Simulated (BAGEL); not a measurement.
# Be2S2 ((BeS)2 ring): levels of theory compared

Wanted: a comparison of 4 runs (B3LYP/6-31G*, B3LYP/def2-SVPD, PBE0/def2-SVPD, RI-MP2/def2-SVPD) of Be2S2 ((BeS)2 ring). 

The results are computed with BAGEL 1.2.2.

### 1 The structure to begin with

Be2S2: 4 atoms, total charge 0, spin state singlet. Geometry: a GFN2-xTB relaxation, a rough one for these elements and not checked as a minimum.

Bond lengths: Be1–S2 1.971 Å, S2–Be3 1.976 Å, Be1–S4 1.975 Å, Be3–S4 1.972 Å. Angles: Be1–S2–Be3 60.4°, S2–Be1–S4 119.6°, S2–Be3–S4 119.6°, Be1–S4–Be3 60.4°.

### 2 The energy at B3LYP/6-31G(d) (density fitting with qzvpp-jkfit, spherical functions) (run 1)

calc.json reads:

```json
{ "bagel": [

{
  "title": "molecule",
  "basis": "6-31gs.json",
  "df_basis": "qzvpp-jkfit",
  "angstrom": true,
  "geometry": [
    { "atom": "Be", "xyz": [      -0.163610,       0.458440,      -0.865020 ] },
    { "atom": "S", "xyz": [       1.547970,       0.711670,       0.078920 ] },
    { "atom": "Be", "xyz": [       0.163550,      -0.458440,       0.865820 ] },
    { "atom": "S", "xyz": [      -1.547910,      -0.711670,      -0.079720 ] }
  ]
},

{
  "title": "ks",
  "xc_func": "b3lyp"
},

{
  "title": "print",
  "file": "orbitals.molden",
  "orbitals": true
}

]}
```

The basis set 6-31G* is read from a file made from the Basis Set Exchange's data (not shown).

Launch:

```
BAGEL_NUM_THREADS=1 BAGEL calc.json > calc.out
```

Standard output:

```text
* using 1 threads per process

  ===============================================================
  ===============================================================

  *** Geometry ***

  { "atom" : "Be", "xyz" : [     -0.309178,      0.866326,     -1.634651 ] },
  { "atom" : "S", "xyz" : [      2.925239,      1.344861,      0.149137 ] },
  { "atom" : "Be", "xyz" : [      0.309065,     -0.866326,      1.636163 ] },
  { "atom" : "S", "xyz" : [     -2.925126,     -1.344861,     -0.150649 ] },

  Number of auxiliary basis functions:      358

  Since a DF basis is specified, we compute 2- and 3-index integrals:
    o Being stored without compression. Storage requirement is 0.012 GB

  Number of basis functions:       64
  Number of electrons      :       40

    * METHOD: MOLECULE                             0.31

  *** Kohn-Sham DFT ***

    * Removing 8123 points whose weight is below 1.00e-10
    * Grid points: 51501

  === Nuclear Repulsion ===
   112.6218467434

       - DIIS with orbital gradients will be used.

  === KS iteration (b3lyp / 6-31gs.json) ===
      0       -816.13281884          0.09770996           0.36
      1       -819.02596716          0.09175915           0.30
      2       -822.78963457          0.05513788           0.25
[... 10 lines of this table left out ...]
     13       -826.00239584          0.00000001           0.20
    * SCF iteration converged.

    * Permanent dipole moment:
           (    0.000009,     0.000350,    -0.001859) a.u.

    * METHOD: KS                                   3.97

    * METHOD: PRINT                                0.01

  ===============================================================
```

It took 4.8 s on 1 thread of Intel Xeon at 2.50GHz (Skylake/Cascade Lake), shared host.

### 3 A single-point energy at B3LYP/def2-SVPD (density fitting with qzvpp-jkfit) (run 2)

calc.json reads:

```json
{ "bagel": [

{
  "title": "molecule",
  "basis": "def2-svpd.json",
  "df_basis": "qzvpp-jkfit",
  "angstrom": "true",
  "geometry": [
    { "atom": "Be", "xyz": [   -0.163610,    0.458440,   -0.865020 ] },
    { "atom": "S", "xyz": [    1.547970,    0.711670,    0.078920 ] },
    { "atom": "Be", "xyz": [    0.163550,   -0.458440,    0.865820 ] },
    { "atom": "S", "xyz": [   -1.547910,   -0.711670,   -0.079720 ] }
  ]
},
{ "title": "ks", "xc_func": "b3lyp" },
{ "title": "print", "file": "orbitals.molden", "orbitals": "true" }

]}
```

The basis set def2-SVPD is read from a file made from the Basis Set Exchange's data (not shown).

Launch:

```
BAGEL_NUM_THREADS=1 BAGEL calc.json > calc.out
```

Standard output:

```text
* using 1 threads per process

  ===============================================================
  ===============================================================

  *** Geometry ***

  { "atom" : "Be", "xyz" : [     -0.309178,      0.866326,     -1.634651 ] },
  { "atom" : "S", "xyz" : [      2.925239,      1.344861,      0.149137 ] },
  { "atom" : "Be", "xyz" : [      0.309065,     -0.866326,      1.636163 ] },
  { "atom" : "S", "xyz" : [     -2.925126,     -1.344861,     -0.150649 ] },

  Number of auxiliary basis functions:      358

  Since a DF basis is specified, we compute 2- and 3-index integrals:
    o Being stored without compression. Storage requirement is 0.017 GB

  Number of basis functions:       78
  Number of electrons      :       40

    * METHOD: MOLECULE                             0.30

  *** Kohn-Sham DFT ***

    * Removing 8123 points whose weight is below 1.00e-10
    * Grid points: 51501

  === Nuclear Repulsion ===
   112.6218467434

       - DIIS with orbital gradients will be used.

  === KS iteration (b3lyp / def2-svpd.json) ===
      0       -813.54842733          0.05952876           0.35
      1       -814.56148829          0.09332369           0.33
      2       -819.89907769          0.07338103           0.31
[... 12 lines of this table left out ...]
     15       -825.76112648          0.00000001           0.27
    * SCF iteration converged.

    * Permanent dipole moment:
           (   -0.000010,     0.000391,    -0.001838) a.u.

    * METHOD: KS                                   5.35

    * METHOD: PRINT                                0.01

  ===============================================================
```

It took 6.3 s on 1 thread of Intel Xeon at 2.50GHz (Skylake/Cascade Lake), shared host.

Run 3 isn't shown in full; the table further down has it.

### 4 A single-point energy at RI-MP2/def2-SVPD (density fitting with qzvpp-jkfit) (run 4)

mp2.json reads:

```json
{ "bagel" : [

{
  "title" : "molecule",
  "basis" : "def2-svpd.json",
  "df_basis" : "qzvpp-jkfit",
  "angstrom" : true,
  "geometry" : [
    { "atom" : "Be", "xyz" : [      -0.163610,       0.458440,      -0.865020 ] },
    { "atom" : "S", "xyz" : [       1.547970,       0.711670,       0.078920 ] },
    { "atom" : "Be", "xyz" : [       0.163550,      -0.458440,       0.865820 ] },
    { "atom" : "S", "xyz" : [      -1.547910,      -0.711670,      -0.079720 ] }
  ]
},

{
  "title" : "hf"
},

{
  "title" : "mp2",
  "ncore" : 10
}

]}
```

The basis set def2-SVPD is read from a file made from the Basis Set Exchange's data (not shown).

Launch:

```
BAGEL_NUM_THREADS=1 BAGEL mp2.json > mp2.out
```

Standard output:

```text
* using 1 threads per process

  ===============================================================
  ===============================================================

  *** Geometry ***

  { "atom" : "Be", "xyz" : [     -0.309178,      0.866326,     -1.634651 ] },
  { "atom" : "S", "xyz" : [      2.925239,      1.344861,      0.149137 ] },
  { "atom" : "Be", "xyz" : [      0.309065,     -0.866326,      1.636163 ] },
  { "atom" : "S", "xyz" : [     -2.925126,     -1.344861,     -0.150649 ] },

[... 23 lines left out ...]
    * SCF iteration converged.
[... 1 line left out ...]
    * Permanent dipole moment:
[... 2 lines left out ...]
    * METHOD: HF                                   0.98

  *** RHF ***

  === Nuclear Repulsion ===
   112.6218467434

      * DIIS with orbital gradients will be used.

  === RHF iteration (def2-svpd.json) ===
      0       -824.17975701          0.00000000           0.09
    * SCF iteration converged.

    * Permanent dipole moment:
           (    0.000002,     0.000429,    -0.002219) a.u.

  === DF-MP2 calculation ===

    * freezing 10 orbitals
    * 3-index integral transformation done
    * assembly done

      MP2 correlation energy:   -0.3219099609      0.04

      MP2 total energy:       -824.5016669701

    * METHOD: MP2                                  0.22

  ===============================================================
```

Run time: 1.9 s. Hardware: 1 thread of Intel Xeon at 2.50GHz (Skylake/Cascade Lake), shared host.

### 5 The series

| run | level | frozen core orbitals | energy (Eh) | dipole moment (D) | HOMO energy (eV) | LUMO energy (eV) | wall time |
| --- | --- | --- | --- | --- | --- | --- | --- |
| 1 | B3LYP/6-31G* (density fitting with qzvpp-jkfit, spherical functions) | – | -826.002396 | 0.00 | -6.53 | -2.98 | 4.8 s |
| 2 | B3LYP/def2-SVPD (density fitting with qzvpp-jkfit) | – | -825.761126 | 0.00 | -6.71 | -3.23 | 6.3 s |
| 3 | PBE0/def2-SVPD (density fitting with qzvpp-jkfit) | – | -825.391731 | 0.00 | -6.98 | -3.00 | 6.3 s |
| 4 | RI-MP2/def2-SVPD (density fitting with qzvpp-jkfit) | 10 | -824.501667 | – | – | – | 1.9 s |

### 6 What came out

```
                                           quantity          value
                                run 4: total energy  -824.50167 Eh
run 4: correlation energy (10 core orbitals frozen)     -321.9 mEh
```

What this shows: Among the like runs compared (one geometry, species and surroundings), the HOMO–LUMO gap runs from 3.48 eV (B3LYP/def2-SVPD) to 3.99 eV (PBE0/def2-SVPD). Totals of different functionals can't be ranked against each other. All runs together took 19 s, the longest 6.3 s.
